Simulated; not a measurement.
# CdHg5Se6: properties of a relaxed candidate

This session takes a relaxed cell of CdHg5Se6 and sets out to compute bands, density of states and charges, tighten the relaxation and compute its phonons.

Program: an electronic-structure code. Level of theory: DFT PBE, scalar-relativistic, plane waves, PAW. These are calculated values, not measurements.

## (1) The starting structure

It takes space group P-4m2 (No. 115, tetragonal). The conventional cell has a = 4.422 Å, b = 4.422 Å, c = 18.724 Å, α = 90.00°, β = 90.00°, γ = 90.00°. Around Cd (site symmetry -4m2) lie 4 Se at 2.69 Å. Around Hg (site symmetry 2mm) lie 4 Se at 2.71 Å. Hg (site symmetry -4m2) has 4 Se at 2.71 Å in its first shell of neighbours. Se (site symmetry 2mm) is surrounded by 4 Hg at 2.71 Å. Se (site symmetry 2mm) has 2 Cd at 2.69 Å and 2 Hg at 2.71 Å in its first shell of neighbours.

Structure file:

```
Cd Hg Se
1.0
     4.42230    0.00000    0.00000
     0.00000    4.42230    0.00000
     0.00000    0.00000   18.72355
Cd Hg Se
1 5 6
Direct
  0.00000 0.00000 0.50000
  0.00000 0.00000 0.83264
  0.50000 0.50000 0.00000
  0.00000 0.00000 0.16736
  0.50000 0.50000 0.33462
  0.50000 0.50000 0.66538
  0.50000 0.00000 0.08367
  0.00000 0.50000 0.25097
  0.50000 0.00000 0.41840
  0.00000 0.50000 0.58161
  0.50000 0.00000 0.74903
  0.00000 0.50000 0.91633
```

It is the end of an earlier relaxation with the same method, from a generated guess; it needn't be the stable form of this composition. At a tolerance of 0.05 Å it has space group P-4m2 (No. 115); it has 30.51 Å³/atom, an uncorrected energy of -0.29 eV/atom over the elements.

## (2) Bands, states and charges

File input.yaml:

```yaml
crystal:
  lattice:
    - [4.4223038, 0.0, 0.0]
    - [0.0, 4.4223038, 0.0]
    - [0.0, 0.0, 18.7235472]
  atoms:
    - { symbol: Cd, position: [0.0, 0.0, 0.5] }
    - { symbol: Hg, position: [0.0, 0.0, 0.83264] }
    - { symbol: Hg, position: [0.5, 0.5, 0.0] }
    - { symbol: Hg, position: [0.0, 0.0, 0.16736] }
    - { symbol: Hg, position: [0.5, 0.5, 0.334622] }
    - { symbol: Hg, position: [0.5, 0.5, 0.665378] }
    - { symbol: Se, position: [0.5, 0.0, 0.083668] }
    - { symbol: Se, position: [0.0, 0.5, 0.250974] }
    - { symbol: Se, position: [0.5, 0.0, 0.418395] }
    - { symbol: Se, position: [0.0, 0.5, 0.581605] }
    - { symbol: Se, position: [0.5, 0.0, 0.749026] }
    - { symbol: Se, position: [0.0, 0.5, 0.916332] }
basis:
  ecutwfc: 420
kpoints:
  mp_grid: { grid: [8, 8, 2] }
  band_path:
    path:
      - [[0.0, 0.0, 0.0], [0.0, 0.5, 0.0], [0.5, 0.5, 0.0], [0.0, 0.0, 0.0], [0.0, 0.0, 0.5], [0.0, 0.5, 0.5], [0.5, 0.5, 0.5], [0.0, 0.0, 0.5]]
      - [[0.0, 0.5, 0.0], [0.0, 0.5, 0.5]]
      - [[0.5, 0.5, 0.0], [0.5, 0.5, 0.5]]
    npoints: 10
hamiltonian:
  xc: pbe
scf:
  occupations: { method: gaussian, width: 0.1 }
  n_extra_bands: 30
output:
  forces: true
  stress: true
  eigenvalues: true
  populations: true
  dos: { projected: true, de: 0.02, nscf_kmesh: { grid: [10, 10, 3] } }
  bader: false
  write_density: true
  write_potential: true
  elf: true
  volumetric_format: npy
```

Command:

```bash
$ dft run input.yaml --threads 4 --pin off --max-ram 8192MiB --backend cpu --events-out ev --progress --plain --runs-dir out
```

The log of the run:

```text
Warning: RAYON_NUM_THREADS=4 ignored (pool sized by the plan → 4); use --threads N
scf.n_extra_bands = 30 over 108 filled bands (N_el = 216.0): the run solves 138 bands
Engine: dft, aarch64-unknown-linux-gnu
Pseudopotentials: kind: paw
Pseudopotential: Cd, paw, valence charge 20, recommended cutoff 420 eV (normal), Cd.paw
Pseudopotential: Hg, paw, valence charge 20, recommended cutoff 420 eV (normal), Hg.paw
Pseudopotential: Se, paw, valence charge 16, recommended cutoff 420 eV (normal), Se.paw
Functional definition: PBE
  parameter kappa = 0.804
  parameter beta = 0.06672455060314922
  exchange = pbe_x(kappa = kappa, mu = beta*pi^2/3)
  correlation = pbe_c(beta = beta)
Crystal: 12 atoms, lattice volume = 366.172 Å³
Basis set: ecut = 420 eV, 7239 PW (Γ), exchange–correlation on 60×60×256 points (8 copies of the dense FFT grid, shifted against one another)
Bands: 138, of which v1, the nominal top of the filled ones, is band 108 counted from 1 (107 counted from 0)
Symmetry: 8 space group operations
Space group: P-4m2 (ITA 115), of the structure as read, at distance tolerance 7.2e-5 Å
k-points: 30 of 128
Non-local potential: Cd, projectors of the file, l = 0: 3, l = 1: 2, l = 2: 2, l = 3: 1
Non-local potential: Hg, projectors of the file, l = 0: 3, l = 1: 2, l = 2: 2, l = 3: 1
Non-local potential: Se, projectors of the file, l = 0: 2, l = 1: 2, l = 2: 3, l = 3: 1
PAW form: soft (Blöchl's): semilocal exchange-correlation on the pseudo side does not see the compensation charge
PAW one-centre angular grid: Cd, 590 points (default); XC on 64 Gauss nodes
PAW one-centre angular grid: Hg, 590 points (default); XC on 64 Gauss nodes
PAW one-centre angular grid: Se, 590 points (default); XC on 64 Gauss nodes
Initial density: superposition of atomic densities (neutral atoms: chi_scale 0, normalization atom), corrected by the library's trained network
Initial wavefunctions: pseudopotential atomic-orbital guess
Functional: x = pbe(κ = 0.804, μ = 0.2195149727645171), c = pbe(β = 0.06672455060314922)
SCF iter   1: F=—  HF=-110139.571734 eV  |F-HF|=—  |Δ(HF+E_count)|=         —  Δρ=1.30e-3  dr2=1.25e-2  ethr=1.77e-3  ⟨swp⟩=5.0  Hψ=13842  notcnv=0  defer=320
preconditioner: auto → LDOS  [insulator: Δε(μ)=0.517 eV  Ē_g=11.850 eV  σ=0.100 eV  W_gap=0.77  n_scr=102 (ndim 8)  ℏωp=20.2 eV  f_vac=0.220  D(μ)=0.36/eV (n_scr^D=2)  ε∞_Penn≈3.9  β→1.0]
SCF iter   2: F=—  HF=-110139.581153 eV  |F-HF|=—  |Δ(HF+E_count)|=   9.42e-3  Δρ=1.41e-3  dr2=1.90e-2  ethr=5.78e-6  ⟨swp⟩=3.0  Hψ=8930  notcnv=0  defer=535
SCF iter   3: F=—  HF=-110139.576410 eV  |F-HF|=—  |Δ(HF+E_count)|=   4.74e-3  Δρ=3.87e-4  dr2=3.04e-3  ethr=5.78e-6  ⟨swp⟩=2.4  Hψ=5513  notcnv=0  defer=535
SCF iter   4: F=—  HF=-110139.575902 eV  |F-HF|=—  |Δ(HF+E_count)|=   5.08e-4  Δρ=1.44e-4  dr2=1.92e-4  ethr=1.41e-6  ⟨swp⟩=2.0  Hψ=4270  notcnv=0  defer=535
SCF iter   5: F=—  HF=-110139.575876 eV  |F-HF|=—  |Δ(HF+E_count)|=   2.57e-5  Δρ=4.10e-5  dr2=5.27e-6  ethr=8.88e-8  ⟨swp⟩=2.0  Hψ=5020  notcnv=0  defer=535
SCF iter   6: F=—  HF=-110139.575410 eV  |F-HF|=—  |Δ(HF+E_count)|=   4.66e-4  Δρ=1.91e-5  dr2=1.29e-6  ethr=2.44e-9  ⟨swp⟩=2.0  Hψ=6943  notcnv=0  defer=499
SCF iter   7: F=-110139.575410 eV  HF=-110139.575410 eV  |F-HF|=3.38e-8  |Δ(HF+E_count)|=   2.00e-7  Δρ=3.31e-6  dr2=7.24e-8  ethr=4.63e-11  ⟨swp⟩=13.5  Hψ=34260  notcnv=0
SCF 1 converged in 7 iterations: F = -110139.575410 eV  dr2 = 7.24e-8
NSCF: frozen V_eff on 93 k-points
NSCF: frozen V_eff on 42 k-points
SCF converged after 7 iterations
Free energy (F): -110139.575410 eV
Harris-Foulkes:  -110139.575410 eV  (|F-HF|=3.38e-8)
Internal energy: -110139.573637 eV  (E = F + TS)
E sigma→0 (E₀):  -110139.574524 eV
Entropy (-TS):   -0.001772 eV (-0.148 meV/atom)
Fermi energy:    7.420783 eV
--- Per-component energies (eV) ---
  E_band       = -5456.451085
  E_kinetic    = 4223.696672
  E_local      = -36408.672363  (includes V_loc(G=0)·N_el)
  E_nonlocal   = -3173.031847
  E_hartree    = 16724.315706
  E_xc         = -1897.807141
  E_vxc        = -2113.658799  (∫ρ·V_xc dr)
  E_paw        = -65274.661695  (= ΣΔE_a)
  E_vpaw       = -1433.403604  (= ΣTr[D̂ρ^β])
  E_aug_tail   = 0.001005  (compensation charges beyond the density's cutoff)
  E_ewald      = -24333.413974
  E_smearing   = -0.001772  (= −TS)
  E_closure    = -0.000000  (closes the sum)
  Σ components = -110139.575410   (vs F -110139.575410, Δ=0.00e0)
--- Forces (eV/Å), atoms counted from 1 ---
  atom   1  Cd    -0.00000000     0.00000000     0.00000000
  atom   2  Hg     0.00000000     0.00000000    -0.00003105
  atom   3  Hg     0.00000000     0.00000000     0.00000000
  atom   4  Hg    -0.00000000     0.00000000     0.00003105
  atom   5  Hg     0.00000000     0.00000000     0.00010662
  atom   6  Hg    -0.00000000     0.00000000    -0.00010662
  atom   7  Se    -0.00000000     0.00000000    -0.00008120
  atom   8  Se    -0.00000000     0.00000000    -0.00000179
  atom   9  Se    -0.00000000     0.00000000     0.00194611
  atom  10  Se     0.00000000     0.00000000    -0.00194611
  atom  11  Se    -0.00000000     0.00000000     0.00000179
  atom  12  Se     0.00000000     0.00000000     0.00008120
  max |Σ_I F_I| component: 2.42e-27 eV/Å
--- Stress (GPa, compression-positive) ---
       -0.008012       0.000000      -0.000000
        0.000000      -0.008012       0.000000
       -0.000000       0.000000       0.007559
  P = ⅓ Tr σ = -0.0028 GPa (-0.028 kbar)
--- Band table (eV; the first three rows and the last of 30) ---
  k-point 0: bands = ["-106.7443", "-106.7419", "-106.7419", "-106.7341", "-106.7341", "-94.4961", "-55.5657", "-55.5630", "-55.5630", "-55.2119", "-55.2118", "-55.2118", "-55.2096", "-55.2096", "-55.2096", "-55.2096", "-55.2094", "-55.2094", "-55.2039", "-55.2039", "-55.2035", "-55.2035", "-55.1996", "-55.1996", "-39.8453", "-39.8453", "-39.8451", "-39.8451", "-39.8450", "-39.8449", "-39.8431", "-39.8431", "-39.8426", "-39.8426", "-39.8398", "-39.8398", "-39.8395", "-39.8395", "-39.8392", "-39.8392", "-39.8372", "-39.8372", "-39.8371", "-39.8371", "-39.6892", "-39.6892", "-39.6877", "-39.6877", "-39.6736", "-39.6735", "-39.6619", "-39.6619", "-39.6589", "-39.6589", "-5.4505", "-5.3383", "-5.2823", "-5.0595", "-5.0582", "-4.9216", "-0.6189", "-0.6189", "-0.5069", "-0.4747", "-0.3805", "0.7360", "0.7548", "0.7548", "0.7613", "0.8201", "0.8201", "0.8360", "0.8894", "0.9287", "0.9287", "1.0247", "1.0247", "1.0840", "1.1131", "1.1131", "1.2192", "1.3105", "1.3208", "1.3421", "1.3449", "1.3612", "1.3844", "1.4062", "1.4194", "1.5485", "2.8037", "3.5358", "3.7929", "5.0264", "5.3322", "5.4334", "5.4334", "5.8174", "5.8174", "5.9080", "5.9080", "6.5979", "6.7400", "6.7400", "6.8563", "6.8563", "7.3569", "7.3675", "7.3675", "8.7667", "8.9216", "9.9762", "10.0555", "10.3679", "10.5462", "10.7987", "10.8685", "11.8109", "11.8814", "13.0058", "13.0064", "13.0064", "13.7699", "13.7699", "13.7763", "13.7763", "15.0978", "15.1615", "15.4767", "15.4767", "15.4897", "15.4897", "15.6883", "15.9090", "16.0612", "16.0833", "16.8600", "16.8600"]
  k-point 1: bands = ["-106.7443", "-106.7419", "-106.7419", "-106.7341", "-106.7341", "-94.4961", "-55.5657", "-55.5630", "-55.5630", "-55.2119", "-55.2118", "-55.2118", "-55.2096", "-55.2096", "-55.2096", "-55.2096", "-55.2094", "-55.2094", "-55.2039", "-55.2039", "-55.2035", "-55.2035", "-55.1996", "-55.1996", "-39.8453", "-39.8453", "-39.8451", "-39.8451", "-39.8450", "-39.8449", "-39.8431", "-39.8431", "-39.8426", "-39.8426", "-39.8398", "-39.8398", "-39.8395", "-39.8395", "-39.8392", "-39.8392", "-39.8372", "-39.8372", "-39.8371", "-39.8371", "-39.6892", "-39.6892", "-39.6877", "-39.6877", "-39.6736", "-39.6735", "-39.6619", "-39.6619", "-39.6589", "-39.6589", "-5.4386", "-5.3820", "-5.2004", "-5.1666", "-4.9834", "-4.9394", "-0.6189", "-0.6189", "-0.5069", "-0.4747", "-0.3805", "0.7342", "0.7527", "0.7527", "0.7697", "0.8212", "0.8273", "0.8273", "0.8953", "0.9173", "0.9173", "1.0349", "1.0349", "1.0836", "1.1091", "1.1091", "1.2234", "1.3098", "1.3234", "1.3421", "1.3613", "1.3773", "1.3842", "1.4064", "1.4193", "1.4999", "2.9730", "3.1641", "4.2461", "4.5379", "5.5097", "5.5097", "5.5869", "5.5869", "5.8292", "6.1791", "6.2567", "6.2567", "6.3622", "6.3622", "7.1479", "7.1479", "7.2587", "7.2587", "7.8927", "8.0491", "9.5261", "9.6628", "10.1078", "10.3708", "10.5689", "10.6760", "11.1941", "11.2683", "12.5552", "12.6019", "13.2094", "13.2094", "13.2195", "13.2195", "14.5587", "14.5587", "14.5676", "14.5676", "15.2534", "15.3166", "15.4340", "15.4938", "16.3826", "16.3826", "16.3999", "16.3999", "16.4254", "16.6438"]
  k-point 2: bands = ["-106.7443", "-106.7419", "-106.7419", "-106.7341", "-106.7341", "-94.4961", "-55.5657", "-55.5630", "-55.5630", "-55.2119", "-55.2118", "-55.2118", "-55.2097", "-55.2096", "-55.2096", "-55.2096", "-55.2094", "-55.2094", "-55.2039", "-55.2039", "-55.2035", "-55.2035", "-55.1997", "-55.1996", "-39.8453", "-39.8453", "-39.8451", "-39.8451", "-39.8450", "-39.8449", "-39.8431", "-39.8431", "-39.8426", "-39.8426", "-39.8398", "-39.8398", "-39.8395", "-39.8395", "-39.8392", "-39.8392", "-39.8372", "-39.8372", "-39.8371", "-39.8371", "-39.6892", "-39.6892", "-39.6877", "-39.6877", "-39.6736", "-39.6735", "-39.6619", "-39.6619", "-39.6589", "-39.6589", "-5.4145", "-5.3099", "-5.2555", "-5.0508", "-5.0486", "-4.9218", "-0.6171", "-0.6120", "-0.4815", "-0.4646", "-0.3877", "0.7615", "0.7664", "0.7697", "0.7914", "0.8267", "0.8389", "0.8617", "0.9031", "0.9249", "0.9466", "1.0144", "1.0404", "1.0962", "1.1117", "1.1435", "1.2402", "1.3218", "1.3273", "1.3372", "1.3572", "1.3736", "1.3792", "1.3979", "1.4071", "1.6014", "2.7698", "3.3994", "3.6483", "4.7237", "4.9610", "5.2196", "5.5245", "5.6823", "5.7732", "5.8827", "5.9484", "5.9718", "6.7415", "6.8188", "6.8550", "6.8646", "7.1761", "7.3209", "7.9216", "8.7357", "8.9136", "9.9910", "10.1107", "10.4360", "10.9643", "11.1987", "11.2709", "12.0973", "12.1719", "12.7003", "13.0961", "13.2214", "13.6042", "13.6236", "13.7432", "13.7495", "14.4207", "14.4370", "15.2043", "15.2172", "15.5149", "16.1967", "16.2458", "16.3422", "16.3743", "16.4064", "16.4235", "16.5944"]
  k-point 29: bands = ["-106.7443", "-106.7419", "-106.7419", "-106.7341", "-106.7341", "-94.4961", "-55.5657", "-55.5630", "-55.5630", "-55.2119", "-55.2119", "-55.2119", "-55.2098", "-55.2098", "-55.2096", "-55.2096", "-55.2095", "-55.2095", "-55.2040", "-55.2040", "-55.2035", "-55.2035", "-55.1998", "-55.1998", "-39.8455", "-39.8454", "-39.8452", "-39.8452", "-39.8449", "-39.8449", "-39.8431", "-39.8431", "-39.8426", "-39.8426", "-39.8399", "-39.8399", "-39.8394", "-39.8394", "-39.8393", "-39.8393", "-39.8372", "-39.8372", "-39.8371", "-39.8371", "-39.6891", "-39.6891", "-39.6878", "-39.6878", "-39.6736", "-39.6736", "-39.6620", "-39.6619", "-39.6589", "-39.6589", "-4.9569", "-4.9569", "-4.9537", "-4.9537", "-4.8845", "-4.8845", "-0.5127", "-0.5010", "-0.4003", "-0.3258", "-0.3258", "0.9329", "0.9408", "0.9718", "1.0054", "1.0274", "1.0710", "1.0710", "1.1139", "1.1139", "1.1511", "1.1679", "1.1728", "1.2112", "1.2660", "1.2942", "1.3490", "1.3683", "1.4080", "1.4118", "1.4500", "1.4500", "1.6844", "1.6844", "1.7807", "1.7807", "2.6209", "2.6373", "2.6420", "2.7131", "2.7190", "3.3141", "5.1118", "5.1118", "5.2413", "5.2756", "5.3578", "5.3578", "5.3724", "5.3724", "5.3835", "5.4028", "5.4250", "5.4507", "10.1577", "10.2658", "10.2735", "10.5247", "10.7899", "10.8203", "10.8203", "10.9260", "10.9260", "11.4627", "12.5585", "12.5585", "13.4377", "13.4377", "14.8755", "14.9443", "15.4424", "15.4989", "15.5014", "15.5788", "15.9786", "15.9786", "16.0160", "16.0160", "16.8852", "16.9321", "16.9424", "16.9467", "17.1245", "17.1465"]
--- Löwdin populations: 12 sites ---
  site symbol       q [e]
     0     Cd     18.7946
     1     Hg     18.9736
     2     Hg     18.9740
     3     Hg     18.9736
     4     Hg     18.9728
     5     Hg     18.9728
     6     Se     16.8254
     7     Se     16.8276
     8     Se     16.9217
     9     Se     16.9217
    10     Se     16.8276
    11     Se     16.8254
  spilling = 0.005505 (of n_electrons = 216.000000)
```

Wall time 4.3 min (4 threads of Arm Neoverse V1, shared host); peak memory 3.3 GiB.

By site:

```csv
atom,Löwdin electrons
Cd1,18.79
Hg2,18.97
Hg3,18.97
Hg4,18.97
Hg5,18.97
Hg6,18.97
Se7,16.83
Se8,16.83
Se9,16.92
Se10,16.92
Se11,16.83
Se12,16.83
```

The Löwdin counts miss 1.19 of the 216 electrons, which the atomic orbitals do not span, so they are no charges.

From bands.tsv, the levels nearest the Fermi level at the path's corners, in eV from the Fermi level:

| point | band 105 | band 106 | band 107 | band 108 | band 109 | band 110 | band 111 | band 112 |
| --- | --- | --- | --- | --- | --- | --- | --- | --- |
| Γ | -0.56 | -0.56 | -0.06 | -0.05 | -0.05 | 1.35 | 1.50 | 2.56 |
| X | -0.82 | -0.82 | -0.82 | -0.82 | 1.43 | 1.45 | 1.46 | 1.81 |
| M | -1.98 | -1.97 | -1.97 | -1.94 | 2.61 | 2.80 | 3.14 | 3.14 |
| Γ | -0.56 | -0.56 | -0.06 | -0.05 | -0.05 | 1.35 | 1.50 | 2.56 |
| Z | -0.27 | -0.27 | -0.16 | -0.16 | 0.47 | 0.63 | 2.10 | 2.24 |
| R | -0.82 | -0.82 | -0.82 | -0.82 | 1.09 | 1.28 | 2.04 | 2.04 |
| A | -2.04 | -2.02 | -2.00 | -1.97 | 2.74 | 2.85 | 2.85 | 3.10 |
| Z | -0.27 | -0.27 | -0.16 | -0.16 | 0.47 | 0.63 | 2.10 | 2.24 |
| X | -0.82 | -0.82 | -0.82 | -0.82 | 1.43 | 1.45 | 1.46 | 1.81 |
| R | -0.82 | -0.82 | -0.82 | -0.82 | 1.09 | 1.28 | 2.04 | 2.04 |
| M | -1.98 | -1.97 | -1.97 | -1.94 | 2.61 | 2.80 | 3.14 | 3.14 |
| A | -2.04 | -2.02 | -2.00 | -1.97 | 2.74 | 2.85 | 2.85 | 3.10 |

Counts of states by energy window (eV from the Fermi level), total and by projection:

```
from  to  total  Cd 4d  Hg 6s  Hg 5d  Se 4p
  -8  -7   8.20   7.85   0.02   0.08   0.18
  -7  -6  43.31   0.08   0.39  40.00   2.67
  -6  -5   6.69   0.02   0.16   6.10   0.18
  -5  -4   7.74   0.03   2.75   0.83   3.60
  -4  -3   3.07   0.02   0.64   0.40   1.42
  -3  -2   6.32   0.04   0.31   0.44   5.06
  -2  -1  13.19   0.08   0.17   0.96  11.33
  -1   0   5.68   0.03   0.02   0.52   4.90
   0   1   0.31   0.00   0.10   0.01   0.17
   1   2   3.19   0.00   1.34   0.03   1.31
   2   3   6.41   0.00   2.62   0.04   2.70
   3   4   3.51   0.00   0.36   0.01   0.76
   4   5   4.87   0.00   0.08   0.01   0.27
   5   6   7.38   0.00   0.08   0.01   0.29
```

Below -8 eV lie 122 or so more states.

Density in a lattice plane of the grid's cell (edges 4.42 and 18.72 Å, at 0.000 of the third edge), which holds Cd and Hg and Se.

Ten even steps from '0' (0.01 e/Å³) to '9' (37.86 e/Å³):
```
000000
000000
300000
100000
000900
000000
000000
000000
000000
700000
000000
000400
000000
000000
000000
100000
300000
000500
000000
000000
```
Columns run along the first of these edges and rows up along the second, over one cell in 6 and 20 even steps from the bottom left corner. Atoms in the plane (fractional): Cd at (0.00, 0.50), Hg at (0.00, 0.83), Hg at (0.00, 0.17), Se at (0.50, 0.08), Se at (0.50, 0.42), Se at (0.50, 0.75).

ELF in the same plane.

Ten even steps from ' ' (0.00) to '@' (0.92):
```
            
::::      ::
**==::..::==
++--**%%**--
..==%%..%%==
  ::##%%##::
      ..    
            
--::      ::
@@==::++::==
--..%%##%%..
  ++%%--%%++
    ++**++  
            
....      ..
++==..  ..==
**==--##--==
::--%%--%%--
  --%%##%%--
    ::--::  
```
Columns run along the first of these edges and rows up along the second, over one cell in 6 and 20 even steps from the bottom left corner. Atoms in the plane (fractional): Cd at (0.00, 0.50), Hg at (0.00, 0.83), Hg at (0.00, 0.17), Se at (0.50, 0.08), Se at (0.50, 0.42), Se at (0.50, 0.75).

Both are smooth fields of the valence electrons: close to the nuclei they are not physical.

The highest ELF values outside the cores: 0.83 in the shell around Se, 0.9 Å from Se.

## (3) A further run, with the input changed

input.yaml: that of step 2 with these lines changed.

```diff
@@ -22,23 +22,11 @@
   mp_grid: { grid: [8, 8, 2] }
-  band_path:
-    path:
-      - [[0.0, 0.0, 0.0], [0.0, 0.5, 0.0], [0.5, 0.5, 0.0], [0.0, 0.0, 0.0], [0.0, 0.0, 0.5], [0.0, 0.5, 0.5], [0.5, 0.5, 0.5], [0.0, 0.0, 0.5]]
-      - [[0.0, 0.5, 0.0], [0.0, 0.5, 0.5]]
-      - [[0.5, 0.5, 0.0], [0.5, 0.5, 0.5]]
-    npoints: 10
 hamiltonian:
   xc: pbe
+  hubbard: { sites: [{ species: Se, l: f, u_eff: 4.0 }] }
 scf:
   occupations: { method: gaussian, width: 0.1 }
-  n_extra_bands: 30
+  max_iter: 100
 output:
   forces: true
+  eigenvalues: true
   stress: true
-  eigenvalues: true
-  populations: true
-  dos: { projected: true, de: 0.02, nscf_kmesh: { grid: [10, 10, 3] } }
-  bader: false
-  write_density: true
-  write_potential: true
-  elf: true
-  volumetric_format: npy
```

Command:

```bash
$ dft run input.yaml --threads 4 --pin off --max-ram 8192MiB --backend cpu --events-out ev --progress --plain --runs-dir out
```

The log of the run:

```text
Error: inconsistent input (hamiltonian.hubbard.sites[].l, hamiltonian.hubbard.sites[].shell): the file of Se doesn't list 4f, and it can't be added: PBE doesn't bind the shell 4f of the free atom, whose level lies at +1.12 eV. Type an atom or ion with it (hamiltonian.pseudopotentials.projection_atoms), take another file or name another shell
```

Wall time 0.08 s (4 threads of Arm Neoverse V1, shared host); peak memory 0.07 GiB.

[end of part 1 of 2]
